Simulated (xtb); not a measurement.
# triplet SiNH4SeF, step by step, part 2 of 2

xtb 6.7.1. Earlier steps stand in the parts before.

## (3) Multiplicity 3: vibrational wavenumbers at GFN0-xTB (run 2)

The input, xcontrol:

```
$chrg 0
$spin 2
$end
```

The input, struc.xyz:

```xyz
8

N     -0.54168     0.47091    -0.18718
Si     0.98875    -0.35662    -0.05201
F      1.19486    -0.40959     1.56362
Se    -3.03846    -0.47592     0.59830
H     -0.81403     0.69350    -1.13813
H     -0.57868     1.31331     0.37760
H      2.06208     0.39275    -0.64635
H      0.81935    -1.68545    -0.57165
```

Started as:

```bash
$ xtb struc.xyz --input xcontrol --hess --pop --json --gfn0 -P 1 | tee out.txt
```

Standard output, cut to the lines that bear on the results:

```text
* xtb version 6.7.1
[...]
          :  # basis functions                  36          :
[...]
          :  # electrons                        26          :
[...]
 Zeroth order Hamiltonian       ...        0 min,  0.000 sec ( 12.288%)
[...]
         ::                     SUMMARY                     ::
         :::::::::::::::::::::::::::::::::::::::::::::::::::::
         :: total energy             -14.076259005482 Eh    ::
         :: gradient norm              0.000036343959 Eh/a0 ::
         :: HOMO-LUMO gap              4.915891138452 eV    ::
         ::.................................................::
         :: H0 energy                -14.009451733841 Eh    ::
         :: repulsion energy           0.098852920251 Eh    ::
         :: electrostat energy        -0.163880805084 Eh    ::
         :: -> Gsolv                   0.000000000000 Eh    ::
         ::    -> Gsasa                0.000000000000 Eh    ::
         ::    -> Gshift               0.000000000000 Eh    ::
         :: dispersion energy         -0.001779386808 Eh    ::
         :: short-range corr.         -0.000000000000 Eh    ::
         :: add. restraining           0.000000000000 Eh    ::
         :: total charge              -0.000000000000 e     ::
         :::::::::::::::::::::::::::::::::::::::::::::::::::::
[...]
        14        1.0000           -0.4013034             -10.9200 (HOMO)
        15                         -0.2206478              -6.0041 (LUMO)
[...]
     #   Z          covCN         q      C6AA      α(0)
     1   7 N        2.587    -1.118    57.101    11.312
     2  14 Si       3.375     0.742   138.924    22.547
     3   9 F        0.705    -0.243    11.747     3.949
     4  34 Se       0.047    -0.198   220.937    26.091
     5   1 H        0.861     0.432     0.425     1.021
     6   1 H        0.861     0.451     0.396     0.986
     7   1 H        0.924    -0.053     4.173     3.195
     8   1 H        0.924    -0.014     3.307     2.844
[...]
          | TOTAL ENERGY              -14.076259005482 Eh   |
          | TOTAL ENTHALPY            -14.026404216508 Eh   |
          | TOTAL FREE ENERGY         -14.068340216379 Eh   |
          | GRADIENT NORM               0.000036343959 Eh/α |
[...]
```

Standard error:

```text
normal termination of xtb
```

It also wrote vibspectrum:

```text
$vibrational spectrum
#  mode     symmetry     wave number   IR intensity    selection rules
#                         cm**(-1)      (km*mol⁻¹)        IR
     1                      -0.00         0.00000          -
     2                       0.00         0.00000          -
     3                       0.00         0.00000          -
     4                       0.00         0.00000          -
     5                       0.00         0.00000          -
     6                       0.00         0.00000          -
     7        a             25.27         0.17463         YES
     8        a             43.26         4.72016         YES
     9        a            137.86        28.97966         YES
    10        a            163.47        17.45388         YES
    11        a            247.92        64.54366         YES
    12        a            449.07         3.01603         YES
    13        a            504.97         8.84533         YES
    14        a            568.37        17.51119         YES
    15        a            599.48         2.05458         YES
    16        a            637.16         2.51420         YES
    17        a            665.27         6.52671         YES
    18        a            724.80         3.32827         YES
    19        a            799.51        11.28381         YES
    20        a           1334.44        60.66906         YES
    21        a           2217.86        65.26747         YES
    22        a           2249.01       130.72515         YES
    23        a           3347.45        25.47175         YES
    24        a           3406.08         8.90255         YES
$end
```

Run time: 0.17 s. Hardware: 1 thread of Intel Xeon Platinum 8259CL at 2.50GHz (Skylake/Cascade Lake), shared host.

## (4) Summary of results

This closing draws on all 2 parts.

| quantity | value |
| --- | --- |
| run 1, GFN0-xTB: total energy at the end | -14.07626 Eh |
| run 1, GFN0-xTB: dipole moment | 4.25 D |
| run 1, GFN0-xTB: HOMO energy (partly filled) | -10.92 eV |
| run 1, GFN0-xTB: LUMO energy | -6.00 eV |
| run 1, GFN0-xTB: dispersion energy | -4.67 kJ/mol |
| run 1, GFN0-xTB: mean polarisability (D4 model) | 71.9 bohr³ |
| multiplicity 3: total energy | -14.07626 Eh |
| multiplicity 3: dipole moment | 4.25 D |
| multiplicity 3: HOMO energy (partly filled) | -10.92 eV |
| multiplicity 3: LUMO energy | -6.00 eV |
| multiplicity 3: dispersion energy | -4.67 kJ/mol |
| multiplicity 3: mean polarisability (D4 model) | 71.9 bohr³ |
| multiplicity 3: lowest harmonic wavenumber | 25 cm⁻¹ |
| multiplicity 3: highest harmonic wavenumber | 3406 cm⁻¹ |
| multiplicity 3: zero-point energy | 108.4 kJ/mol |

What this shows: The optimisation (run 1, GFN0-xTB) took 102 steps and changed the energy by -3.694 eV. Bonds broke or formed on the way. All 18 modes (multiplicity 3) are real, though the softest (25 cm⁻¹) is within numerical noise.
